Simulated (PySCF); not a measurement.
# C₄H₄BFO: core binding energies at several levels of theory, part 4 of 4

PySCF 2.14.0. Atoms count from 0.

## Step 9: Core-electron binding energies: SCAN, X2C

The job: settings as JSON, then the geometry in Å.

```
{"job": {"kind": "xps", "basis": "def2-TZVP"}, "charge": 0, "multiplicity": 1}
B      1.834939     0.113399    -1.081007
C      0.537473    -0.007058    -0.322286
C     -0.150727     0.876169     0.495885
C     -1.336051     0.249939     0.940303
C     -1.284390    -0.989301     0.352939
F     -2.118212    -1.983731     0.415740
O     -0.220229    -1.175430    -0.383289
H      2.247458    -0.793740    -1.760230
H      2.446820     1.150427    -0.987755
H      0.190285     1.881456     0.738525
H     -2.120348     0.628745     1.589304
```

With the program's defaults for keys left out, this is: delta-SCF UKS SCAN, def2-TZVP on the ionised atom, pcseg-1 elsewhere, spin-free X2C.

Output:

```text
ground state, core basis on atom 0 (B), 135 functions
  cycle   1  E = -354.61782540  |g| = 6.10e-01
  cycle   2  E = -354.42060372  |g| = 1.10e+00
  cycle   3  E = -354.69540598  |g| = 2.03e-01
  cycle   4  E = -354.70437051  |g| = 8.10e-02
  cycle   5  E = -354.70583650  |g| = 3.17e-02
  cycle   6  E = -354.70610204  |g| = 1.31e-02
  cycle   7  E = -354.70613860  |g| = 3.91e-03
  cycle   8  E = -354.70614321  |g| = 6.35e-04
  cycle   9  E = -354.70614296  |g| = 4.55e-04
  E(ground) = -354.71472119 Eh
hole in B 1s of atom 0
  cycle   1  E = -347.10452960  |g| = 1.13e+00
  cycle   2  E = -345.70467249  |g| = 1.65e+00
  cycle   3  E = -347.15246069  |g| = 7.21e-01
  cycle   4  E = -347.47746633  |g| = 2.91e-01
  cycle   5  E = -347.50749601  |g| = 1.78e-01
  cycle   6  E = -347.52387175  |g| = 3.83e-02
  cycle   7  E = -347.52532317  |g| = 3.15e-02
  cycle   8  E = -347.52632610  |g| = 1.95e-02
  cycle   9  E = -347.52739002  |g| = 1.61e-02
  cycle  10  E = -347.52785106  |g| = 9.51e-03
  cycle  11  E = -347.52802896  |g| = 5.45e-03
  cycle  12  E = -347.52806294  |g| = 2.00e-03
  cycle  13  E = -347.52806827  |g| = 1.36e-03
  cycle  14  E = -347.52807061  |g| = 1.01e-03
  cycle  15  E = -347.52807203  |g| = 8.03e-04
  cycle  16  E = -347.52807303  |g| = 6.02e-04
  cycle  17  E = -347.52807620  |g| = 6.06e-04
  cycle  18  E = -347.52807738  |g| = 2.61e-04
  E(ion) = -347.53755383 Eh   <S^2> = 1.1006   hole on atom = 1.000   binding energy = 195.301 eV
ground state, core basis on atom 1 (C), 135 functions
  cycle   1  E = -354.71810189  |g| = 2.39e-02
  cycle   2  E = -354.71784904  |g| = 3.65e-02
  cycle   3  E = -354.71819468  |g| = 1.18e-02
  cycle   4  E = -354.71823032  |g| = 3.88e-03
  cycle   5  E = -354.71823486  |g| = 8.29e-04
  cycle   6  E = -354.71823429  |g| = 4.37e-04
  E(ground) = -354.72674781 Eh
hole in C 1s of atom 1
  cycle   1  E = -343.42601896  |g| = 1.48e+00
  cycle   2  E = -342.07949608  |g| = 2.10e+00
  cycle   3  E = -343.81687590  |g| = 5.93e-01
  cycle   4  E = -343.90961306  |g| = 3.95e-01
  cycle   5  E = -343.98590181  |g| = 9.92e-02
  cycle   6  E = -343.99025675  |g| = 2.37e-02
  cycle   7  E = -343.99047313  |g| = 1.47e-02
  cycle   8  E = -343.99056518  |g| = 6.39e-03
  cycle   9  E = -343.99058689  |g| = 2.27e-03
  cycle  10  E = -343.99059616  |g| = 1.24e-03
  cycle  11  E = -343.99059969  |g| = 9.54e-04
  cycle  12  E = -343.99060061  |g| = 7.07e-04
  cycle  13  E = -343.99060157  |g| = 3.17e-04
  E(ion) = -343.99776861 Eh   <S^2> = 0.7737   hole on atom = 1.000   binding energy = 291.950 eV
ground state, core basis on atom 2 (C), 135 functions
  cycle   1  E = -354.71618454  |g| = 2.76e-02
  cycle   2  E = -354.71582385  |g| = 4.62e-02
  cycle   3  E = -354.71634874  |g| = 8.55e-03
  cycle   4  E = -354.71636505  |g| = 5.09e-03
  cycle   5  E = -354.71637047  |g| = 9.84e-04
  cycle   6  E = -354.71637085  |g| = 4.85e-04
  E(ground) = -354.72477402 Eh
hole in C 1s of atom 2
  cycle   1  E = -343.43441989  |g| = 1.48e+00
  cycle   2  E = -342.49805835  |g| = 1.87e+00
  cycle   3  E = -343.78479782  |g| = 6.74e-01
  cycle   4  E = -343.92226061  |g| = 4.16e-01
  cycle   5  E = -343.99135241  |g| = 1.32e-01
  cycle   6  E = -343.99648205  |g| = 7.58e-02
  cycle   7  E = -343.99951892  |g| = 2.40e-02
  cycle   8  E = -343.99982946  |g| = 8.55e-03
  cycle   9  E = -343.99988098  |g| = 4.71e-03
  cycle  10  E = -343.99990931  |g| = 2.54e-03
  cycle  11  E = -343.99992779  |g| = 1.54e-03
  cycle  12  E = -343.99993734  |g| = 1.06e-03
  cycle  13  E = -343.99994084  |g| = 7.46e-04
  cycle  14  E = -343.99994114  |g| = 2.71e-04
  E(ion) = -344.00737209 Eh   <S^2> = 0.7913   hole on atom = 1.000   binding energy = 291.635 eV
ground state, core basis on atom 3 (C), 135 functions
  cycle   1  E = -354.71716527  |g| = 2.65e-02
  cycle   2  E = -354.71681346  |g| = 4.53e-02
  cycle   3  E = -354.71733196  |g| = 6.91e-03
  cycle   4  E = -354.71733745  |g| = 4.85e-03
  cycle   5  E = -354.71734523  |g| = 7.82e-04
  cycle   6  E = -354.71734399  |g| = 4.53e-04
  E(ground) = -354.72611200 Eh
hole in C 1s of atom 3
  cycle   1  E = -343.44212295  |g| = 1.48e+00
  cycle   2  E = -342.49064288  |g| = 1.88e+00
  cycle   3  E = -343.75785724  |g| = 7.07e-01
  cycle   4  E = -343.91201598  |g| = 4.36e-01
  cycle   5  E = -343.99593857  |g| = 1.36e-01
  cycle   6  E = -344.00209528  |g| = 5.53e-02
  cycle   7  E = -344.00314823  |g| = 1.32e-02
  cycle   8  E = -344.00324120  |g| = 5.14e-03
  cycle   9  E = -344.00326692  |g| = 3.11e-03
  cycle  10  E = -344.00327842  |g| = 2.14e-03
  cycle  11  E = -344.00328474  |g| = 1.06e-03
  cycle  12  E = -344.00328890  |g| = 5.98e-04
  cycle  13  E = -344.00328951  |g| = 4.18e-04
  E(ion) = -344.01157444 Eh   <S^2> = 0.7750   hole on atom = 1.000   binding energy = 291.557 eV
ground state, core basis on atom 4 (C), 135 functions
  cycle   1  E = -354.72348850  |g| = 2.84e-02
  cycle   2  E = -354.72311211  |g| = 4.72e-02
  cycle   3  E = -354.72364222  |g| = 9.30e-03
  cycle   4  E = -354.72365754  |g| = 5.45e-03
  cycle   5  E = -354.72366446  |g| = 7.62e-04
  cycle   6  E = -354.72366398  |g| = 4.01e-04
  E(ground) = -354.73247628 Eh
hole in C 1s of atom 4
  cycle   1  E = -343.31389118  |g| = 1.48e+00
  cycle   2  E = -338.06490758  |g| = 3.15e+00
  cycle   3  E = -342.24124199  |g| = 1.70e+00
  cycle   4  E = -343.80478211  |g| = 4.64e-01
  cycle   5  E = -343.83904741  |g| = 3.10e-01
  cycle   6  E = -343.87095668  |g| = 1.54e-01
  cycle   7  E = -343.87976147  |g| = 4.08e-02
  cycle   8  E = -343.88037296  |g| = 2.38e-02
  cycle   9  E = -343.88073361  |g| = 7.11e-03
  cycle  10  E = -343.88083153  |g| = 5.12e-03
  cycle  11  E = -343.88092965  |g| = 4.19e-03
  cycle  12  E = -343.88099144  |g| = 2.32e-03
  cycle  13  E = -343.88100607  |g| = 1.30e-03
  cycle  14  E = -343.88101130  |g| = 8.62e-04
  cycle  15  E = -343.88101295  |g| = 4.51e-04
  E(ion) = -343.88921746 Eh   <S^2> = 0.8204   hole on atom = 1.000   binding energy = 295.060 eV
ground state, core basis on atom 5 (F), 135 functions
  cycle   1  E = -354.75334828  |g| = 6.00e-02
  cycle   2  E = -354.75203515  |g| = 1.00e-01
  cycle   3  E = -354.75378626  |g| = 1.36e-02
  cycle   4  E = -354.75380446  |g| = 9.26e-03
  cycle   5  E = -354.75383007  |g| = 1.26e-03
  cycle   6  E = -354.75383068  |g| = 7.05e-04
  cycle   7  E = -354.75382989  |g| = 1.26e-04
  E(ground) = -354.76339856 Eh
hole in F 1s of atom 5
  cycle   1  E = -328.33161142  |g| = 2.46e+00
  cycle   2  E = -325.72940603  |g| = 2.56e+00
  cycle   3  E = -326.79879065  |g| = 1.75e+00
  cycle   4  E = -329.07589345  |g| = 5.19e-01
  cycle   5  E = -329.12449313  |g| = 3.72e-01
  cycle   6  E = -329.18463268  |g| = 2.05e-01
  cycle   7  E = -329.20361063  |g| = 6.35e-02
  cycle   8  E = -329.20522322  |g| = 8.20e-03
  cycle   9  E = -329.20523138  |g| = 6.64e-03
  cycle  10  E = -329.20525392  |g| = 1.53e-03
  cycle  11  E = -329.20525536  |g| = 4.82e-04
  E(ion) = -329.22055535 Eh   <S^2> = 0.7561   hole on atom = 1.000   binding energy = 695.056 eV
ground state, core basis on atom 6 (O), 135 functions
  cycle   1  E = -354.73809740  |g| = 1.10e-01
  cycle   2  E = -354.73240891  |g| = 2.12e-01
  cycle   3  E = -354.73986370  |g| = 2.53e-02
  cycle   4  E = -354.73999500  |g| = 6.35e-03
  cycle   5  E = -354.74000157  |g| = 1.72e-03
  cycle   6  E = -354.74000331  |g| = 6.78e-04
  cycle   7  E = -354.74000248  |g| = 2.47e-04
  E(ground) = -354.74649645 Eh
hole in O 1s of atom 6
  cycle   1  E = -334.04237598  |g| = 2.15e+00
  cycle   2  E = -332.96080870  |g| = 2.33e+00
  cycle   3  E = -334.47850233  |g| = 8.67e-01
  cycle   4  E = -334.68712758  |g| = 5.36e-01
  cycle   5  E = -334.83948024  |g| = 1.34e-01
  cycle   6  E = -334.84584809  |g| = 8.00e-02
  cycle   7  E = -334.84810510  |g| = 1.38e-02
  cycle   8  E = -334.84814927  |g| = 9.24e-03
  cycle   9  E = -334.84819108  |g| = 4.41e-03
  cycle  10  E = -334.84820107  |g| = 1.24e-03
  cycle  11  E = -334.84820224  |g| = 5.37e-04
  cycle  12  E = -334.84820278  |g| = 2.94e-04
  E(ion) = -334.85580016 Eh   <S^2> = 0.7622   hole on atom = 1.000   binding energy = 541.253 eV
```

Wall time 50 s (1 thread of Arm Neoverse V1, shared host); peak memory 0.58 GiB.

The holes in one table. −ε is the ground-state orbital energy:

| hole | stands for | environment | ΔSCF (eV) | −ε (eV) | ⟨S²⟩ |
| --- | --- | --- | --- | --- | --- |
| B1s on B0 | B0 | boron bonded to C, 2 H | 195.30 (doubtful) | 179.9 | 1.101 |
| C1s on C1 | C1 | substituted aromatic carbon next to the ring oxygen | 291.95 | 274.9 | 0.774 |
| C1s on C2 | C2 | aromatic CH | 291.64 | 274.6 | 0.791 |
| C1s on C3 | C3 | aromatic CH | 291.56 | 274.4 | 0.775 |
| C1s on C4 | C4 | aromatic carbon bearing fluorine | 295.06 | 278.1 | 0.820 |
| F1s on F5 | F5 | aryl fluorine | 695.06 | 668.6 | 0.756 |
| O1s on O6 | O6 | aromatic ring oxygen | 541.25 | 519.2 | 0.762 |

Doubtful: the ion did not converge, its hole moved, or its ⟨S²⟩ is well above 0.75.

## Step 10: Core-electron binding energies: SCAN, non-relativistic

Same as in step 9 but for these lines:

```diff
@@ -1,2 +1,2 @@
-{"job": {"kind": "xps", "basis": "def2-TZVP"}, "charge": 0, "multiplicity": 1}
+{"job": {"kind": "xps", "x2c": false}, "charge": 0, "multiplicity": 1}
 B      1.834939     0.113399    -1.081007
```

Method: delta-SCF UKS SCAN, pcX-2 on the ionised atom, pcseg-1 elsewhere, non-relativistic.

Output:

```text
ground state, core basis on atom 0 (B), 149 functions
  cycle   1  E = -354.42062796  |g| = 6.06e-01
  cycle   2  E = -354.22628591  |g| = 1.09e+00
  cycle   3  E = -354.49751682  |g| = 2.00e-01
  cycle   4  E = -354.50622365  |g| = 8.06e-02
  cycle   5  E = -354.50765826  |g| = 3.15e-02
  cycle   6  E = -354.50791750  |g| = 1.32e-02
  cycle   7  E = -354.50795583  |g| = 4.13e-03
  cycle   8  E = -354.50796049  |g| = 6.58e-04
  cycle   9  E = -354.50795999  |g| = 4.69e-04
  E(ground) = -354.51683090 Eh
hole in B 1s of atom 0
  cycle   1  E = -346.90817008  |g| = 1.16e+00
  cycle   2  E = -345.41180302  |g| = 1.83e+00
  cycle   3  E = -347.04961723  |g| = 6.44e-01
  cycle   4  E = -347.24349286  |g| = 3.97e-01
  cycle   5  E = -347.33370141  |g| = 1.33e-01
  cycle   6  E = -347.34183864  |g| = 5.10e-02
  cycle   7  E = -347.34387572  |g| = 3.58e-02
  cycle   8  E = -347.34490604  |g| = 2.01e-02
  cycle   9  E = -347.34583349  |g| = 1.44e-02
  cycle  10  E = -347.34623754  |g| = 1.19e-02
  cycle  11  E = -347.34639884  |g| = 5.10e-03
  cycle  12  E = -347.34641599  |g| = 3.68e-03
  cycle  13  E = -347.34642298  |g| = 2.02e-03
  cycle  14  E = -347.34642698  |g| = 1.03e-03
  cycle  15  E = -347.34642914  |g| = 9.25e-04
  cycle  16  E = -347.34643165  |g| = 6.63e-04
  cycle  17  E = -347.34643370  |g| = 3.59e-04
  E(ion) = -347.35544129 Eh   <S^2> = 1.1193   hole on atom = 1.000   binding energy = 194.871 eV
ground state, core basis on atom 1 (C), 149 functions
  cycle   1  E = -354.52014425  |g| = 4.34e-02
  cycle   2  E = -354.51991722  |g| = 3.41e-02
  cycle   3  E = -354.51996114  |g| = 3.16e-02
  cycle   4  E = -354.52024293  |g| = 8.60e-03
  cycle   5  E = -354.52025861  |g| = 1.57e-03
  cycle   6  E = -354.52026019  |g| = 5.32e-04
  cycle   7  E = -354.52026024  |g| = 8.90e-05
  E(ground) = -354.52836416 Eh
hole in C 1s of atom 1
  cycle   1  E = -343.22936200  |g| = 1.51e+00
  cycle   2  E = -341.81976846  |g| = 2.27e+00
  cycle   3  E = -343.67574600  |g| = 5.30e-01
  cycle   4  E = -343.71490665  |g| = 4.31e-01
  cycle   5  E = -343.80641503  |g| = 9.44e-02
  cycle   6  E = -343.81015940  |g| = 2.58e-02
  cycle   7  E = -343.81035051  |g| = 1.97e-02
  cycle   8  E = -343.81051440  |g| = 5.65e-03
  cycle   9  E = -343.81053135  |g| = 2.03e-03
  cycle  10  E = -343.81053756  |g| = 1.13e-03
  cycle  11  E = -343.81054067  |g| = 7.68e-04
  cycle  12  E = -343.81054081  |g| = 6.38e-04
  cycle  13  E = -343.81054258  |g| = 2.60e-04
  E(ion) = -343.81761186 Eh   <S^2> = 0.7742   hole on atom = 1.000   binding energy = 291.454 eV
ground state, core basis on atom 2 (C), 149 functions
  cycle   1  E = -354.51826659  |g| = 4.45e-02
  cycle   2  E = -354.51799834  |g| = 4.07e-02
  cycle   3  E = -354.51825122  |g| = 2.43e-02
  cycle   4  E = -354.51837744  |g| = 1.20e-02
  cycle   5  E = -354.51841462  |g| = 1.09e-03
  cycle   6  E = -354.51841458  |g| = 4.82e-04
  E(ground) = -354.52640826 Eh
hole in C 1s of atom 2
  cycle   1  E = -343.23828898  |g| = 1.51e+00
  cycle   2  E = -342.25780185  |g| = 2.02e+00
  cycle   3  E = -343.65742997  |g| = 5.97e-01
  cycle   4  E = -343.72523817  |g| = 4.61e-01
  cycle   5  E = -343.81313941  |g| = 1.24e-01
  cycle   6  E = -343.81736407  |g| = 7.30e-02
  cycle   7  E = -343.82004180  |g| = 2.74e-02
  cycle   8  E = -343.82044752  |g| = 1.10e-02
  cycle   9  E = -343.82052048  |g| = 5.10e-03
  cycle  10  E = -343.82055162  |g| = 2.97e-03
  cycle  11  E = -343.82057996  |g| = 1.66e-03
  cycle  12  E = -343.82058836  |g| = 1.05e-03
  cycle  13  E = -343.82059007  |g| = 6.41e-04
  cycle  14  E = -343.82059023  |g| = 2.15e-04
  E(ion) = -343.82785252 Eh   <S^2> = 0.7969   hole on atom = 1.000   binding energy = 291.123 eV
ground state, core basis on atom 3 (C), 149 functions
  cycle   1  E = -354.51905930  |g| = 4.39e-02
  cycle   2  E = -354.51881093  |g| = 3.93e-02
  cycle   3  E = -354.51907478  |g| = 2.16e-02
  cycle   4  E = -354.51917008  |g| = 1.00e-02
  cycle   5  E = -354.51919718  |g| = 8.76e-04
  cycle   6  E = -354.51919894  |g| = 4.40e-04
  E(ground) = -354.52753683 Eh
hole in C 1s of atom 3
  cycle   1  E = -343.24653111  |g| = 1.51e+00
  cycle   2  E = -342.25393459  |g| = 2.03e+00
  cycle   3  E = -343.62466111  |g| = 6.45e-01
  cycle   4  E = -343.71523083  |g| = 4.75e-01
  cycle   5  E = -343.81767596  |g| = 1.31e-01
  cycle   6  E = -343.82314622  |g| = 5.52e-02
  cycle   7  E = -343.82414150  |g| = 1.39e-02
  cycle   8  E = -343.82423370  |g| = 6.21e-03
  cycle   9  E = -343.82426182  |g| = 2.96e-03
  cycle  10  E = -343.82427119  |g| = 2.20e-03
  cycle  11  E = -343.82427929  |g| = 1.06e-03
  cycle  12  E = -343.82428384  |g| = 6.44e-04
  cycle  13  E = -343.82428459  |g| = 4.28e-04
  E(ion) = -343.83247449 Eh   <S^2> = 0.7763   hole on atom = 1.000   binding energy = 291.027 eV
ground state, core basis on atom 4 (C), 149 functions
  cycle   1  E = -354.52560899  |g| = 4.39e-02
  cycle   2  E = -354.52538567  |g| = 3.61e-02
  cycle   3  E = -354.52550014  |g| = 2.90e-02
  cycle   4  E = -354.52570686  |g| = 9.20e-03
  cycle   5  E = -354.52572812  |g| = 1.19e-03
  cycle   6  E = -354.52572790  |g| = 6.71e-04
  cycle   7  E = -354.52573010  |g| = 9.78e-05
  E(ground) = -354.53412311 Eh
hole in C 1s of atom 4
  cycle   1  E = -343.11610456  |g| = 1.52e+00
  cycle   2  E = -337.73368383  |g| = 3.36e+00
  cycle   3  E = -342.30472939  |g| = 1.60e+00
  cycle   4  E = -343.61353539  |g| = 4.91e-01
  cycle   5  E = -343.66636989  |g| = 2.72e-01
  cycle   6  E = -343.68844199  |g| = 1.61e-01
  cycle   7  E = -343.69803608  |g| = 4.84e-02
  cycle   8  E = -343.69892426  |g| = 2.55e-02
  cycle   9  E = -343.69931711  |g| = 7.61e-03
  cycle  10  E = -343.69942098  |g| = 5.29e-03
  cycle  11  E = -343.69951688  |g| = 4.19e-03
  cycle  12  E = -343.69957567  |g| = 2.47e-03
  cycle  13  E = -343.69959239  |g| = 1.43e-03
  cycle  14  E = -343.69959639  |g| = 8.50e-04
  cycle  15  E = -343.69959725  |g| = 4.28e-04
  E(ion) = -343.70786576 Eh   <S^2> = 0.8253   hole on atom = 1.000   binding energy = 294.597 eV
ground state, core basis on atom 5 (F), 149 functions
  cycle   1  E = -354.55704259  |g| = 6.59e-02
  cycle   2  E = -354.55635986  |g| = 7.42e-02
  cycle   3  E = -354.55715789  |g| = 2.93e-02
  cycle   4  E = -354.55728374  |g| = 9.15e-03
  cycle   5  E = -354.55730655  |g| = 1.46e-03
  cycle   6  E = -354.55730623  |g| = 6.90e-04
  cycle   7  E = -354.55730654  |g| = 1.27e-04
  E(ground) = -354.56714741 Eh
hole in F 1s of atom 5
  cycle   1  E = -328.16075833  |g| = 2.57e+00
  cycle   2  E = -325.51681591  |g| = 2.81e+00
  cycle   3  E = -326.77345332  |g| = 1.71e+00
  cycle   4  E = -328.92476693  |g| = 5.20e-01
  cycle   5  E = -328.97971684  |g| = 3.72e-01
  cycle   6  E = -329.03800813  |g| = 2.05e-01
  cycle   7  E = -329.05687135  |g| = 6.61e-02
  cycle   8  E = -329.05863106  |g| = 8.44e-03
  cycle   9  E = -329.05864831  |g| = 5.62e-03
  cycle  10  E = -329.05866463  |g| = 1.79e-03
  cycle  11  E = -329.05866571  |g| = 5.16e-04
  cycle  12  E = -329.05866651  |g| = 3.33e-04
  E(ion) = -329.07393467 Eh   <S^2> = 0.7567   hole on atom = 1.000   binding energy = 693.706 eV
ground state, core basis on atom 6 (O), 149 functions
  cycle   1  E = -354.54182886  |g| = 1.18e-01
  cycle   2  E = -354.53649605  |g| = 2.06e-01
  cycle   3  E = -354.54347095  |g| = 2.98e-02
  cycle   4  E = -354.54350281  |g| = 2.58e-02
  cycle   5  E = -354.54365264  |g| = 2.93e-03
  cycle   6  E = -354.54365641  |g| = 1.04e-03
  cycle   7  E = -354.54365504  |g| = 2.64e-04
  E(ground) = -354.54985307 Eh
hole in O 1s of atom 6
  cycle   1  E = -333.86040493  |g| = 2.23e+00
  cycle   2  E = -332.73877799  |g| = 2.55e+00
  cycle   3  E = -334.37986022  |g| = 7.98e-01
  cycle   4  E = -334.50124809  |g| = 5.80e-01
  cycle   5  E = -334.68186143  |g| = 1.27e-01
  cycle   6  E = -334.68691271  |g| = 8.19e-02
  cycle   7  E = -334.68933335  |g| = 1.71e-02
  cycle   8  E = -334.68941660  |g| = 1.11e-02
  cycle   9  E = -334.68948335  |g| = 4.00e-03
  cycle  10  E = -334.68949039  |g| = 1.25e-03
  cycle  11  E = -334.68949056  |g| = 5.18e-04
  cycle  12  E = -334.68949136  |g| = 3.25e-04
  E(ion) = -334.69640281 Eh   <S^2> = 0.7627   hole on atom = 1.000   binding energy = 540.240 eV
```

Wall time 52 s (1 thread of Arm Neoverse V1, shared host); peak memory 0.58 GiB.

Binding energies by hole, beside the orbital energy of the ground state; the difference holds orbital relaxation and, for a density functional, its self-interaction error:

| hole | stands for | environment | ΔSCF (eV) | −ε (eV) | ⟨S²⟩ |
| --- | --- | --- | --- | --- | --- |
| B1s on B0 | B0 | boron bonded to C, 2 H | 194.87 (doubtful) | 179.9 | 1.119 |
| C1s on C1 | C1 | substituted aromatic carbon next to the ring oxygen | 291.45 | 274.9 | 0.774 |
| C1s on C2 | C2 | aromatic CH | 291.12 | 274.6 | 0.797 |
| C1s on C3 | C3 | aromatic CH | 291.03 | 274.4 | 0.776 |
| C1s on C4 | C4 | aromatic carbon bearing fluorine | 294.60 | 278.1 | 0.825 |
| F1s on F5 | F5 | aryl fluorine | 693.71 | 668.0 | 0.757 |
| O1s on O6 | O6 | aromatic ring oxygen | 540.24 | 518.9 | 0.763 |

Doubtful: the ion did not converge, its hole moved, or its ⟨S²⟩ is well above 0.75.

## Step 11: Results

What follows sums up all 4 parts.

```
                                                  quantity                                          value
                                               point group                                             Cs
                      rotational constants (main isotopes)                           6.70, 2.25, 1.68 GHz
                          C1s binding energies, SCAN/pcX-2  C4 294.70, C1 291.56, C2 291.23, C3 291.13 eV
                          F1s binding energies, SCAN/pcX-2                                   F5 694.35 eV
                          O1s binding energies, SCAN/pcX-2                                   O6 540.62 eV
                         C1s binding energies, B3LYP/pcX-2  C4 294.75, C1 291.60, C2 291.31, C3 291.21 eV
                         F1s binding energies, B3LYP/pcX-2                                   F5 693.99 eV
                         O1s binding energies, B3LYP/pcX-2                                   O6 540.38 eV
                          C1s binding energies, PBE0/pcX-2  C4 294.22, C1 291.12, C2 290.81, C3 290.69 eV
                          F1s binding energies, PBE0/pcX-2                                   F5 693.45 eV
                          O1s binding energies, PBE0/pcX-2                                   O6 539.97 eV
                           C1s binding energies, PBE/pcX-2  C4 293.68, C1 290.69, C2 290.33, C3 290.28 eV
                           F1s binding energies, PBE/pcX-2                                   F5 693.18 eV
                           O1s binding energies, PBE/pcX-2                                   O6 539.63 eV
C1s binding energies, HF/pcX-2 (standing for 1 of 4 atoms)                                   C1 291.26 eV
                            F1s binding energies, HF/pcX-2                                   F5 693.53 eV
                            O1s binding energies, HF/pcX-2                                   O6 539.95 eV
                          C1s binding energies, SCAN/pcX-1  C4 294.76, C1 291.58, C2 291.27, C3 291.18 eV
                          F1s binding energies, SCAN/pcX-1                                   F5 694.53 eV
                          O1s binding energies, SCAN/pcX-1                                   O6 540.74 eV
                      C1s binding energies, SCAN/def2-TZVP  C4 295.06, C1 291.95, C2 291.64, C3 291.56 eV
                      F1s binding energies, SCAN/def2-TZVP                                   F5 695.06 eV
                      O1s binding energies, SCAN/def2-TZVP                                   O6 541.25 eV
        C1s binding energies, SCAN/pcX-2, non-relativistic  C4 294.60, C1 291.45, C2 291.12, C3 291.03 eV
        F1s binding energies, SCAN/pcX-2, non-relativistic                                   F5 693.71 eV
        O1s binding energies, SCAN/pcX-2, non-relativistic                                   O6 540.24 eV
```

In words: Single values in the summary come from the first sound run of each kind (SCAN/pcX-2), which need not be the best level. The start of the PBE0/def2-SVP relaxation was shaken at random by about 0.01 Å, so part of the energy gained, and of the first lengths quoted, undoes that. The optimisation took 8 steps and gained 0.224 eV; among the close pairs (by a distance rule), B0–H7 changed most, from 1.138 to 1.206 Å. No frequency check was run at this level, so the end point may be a saddle. At SCAN/pcX-2: The C1s levels kept as sound span 3.57 eV, from C3 (aromatic CH) up to C4 (aromatic carbon bearing fluorine). At PBE0/pcX-2: C4 (aromatic carbon bearing fluorine) binds its C1s electron 3.53 eV more tightly than C3 (aromatic CH). At PBE/pcX-2: C4 (aromatic carbon bearing fluorine) binds its C1s electron 3.41 eV more tightly than C3 (aromatic CH). At SCAN/def2-TZVP: The C1s levels kept as sound span 3.50 eV, from C3 (aromatic CH) up to C4 (aromatic carbon bearing fluorine). At SCAN/pcX-2, non-relativistic: C4 (aromatic carbon bearing fluorine) binds its C1s electron 3.57 eV more tightly than C3 (aromatic CH).
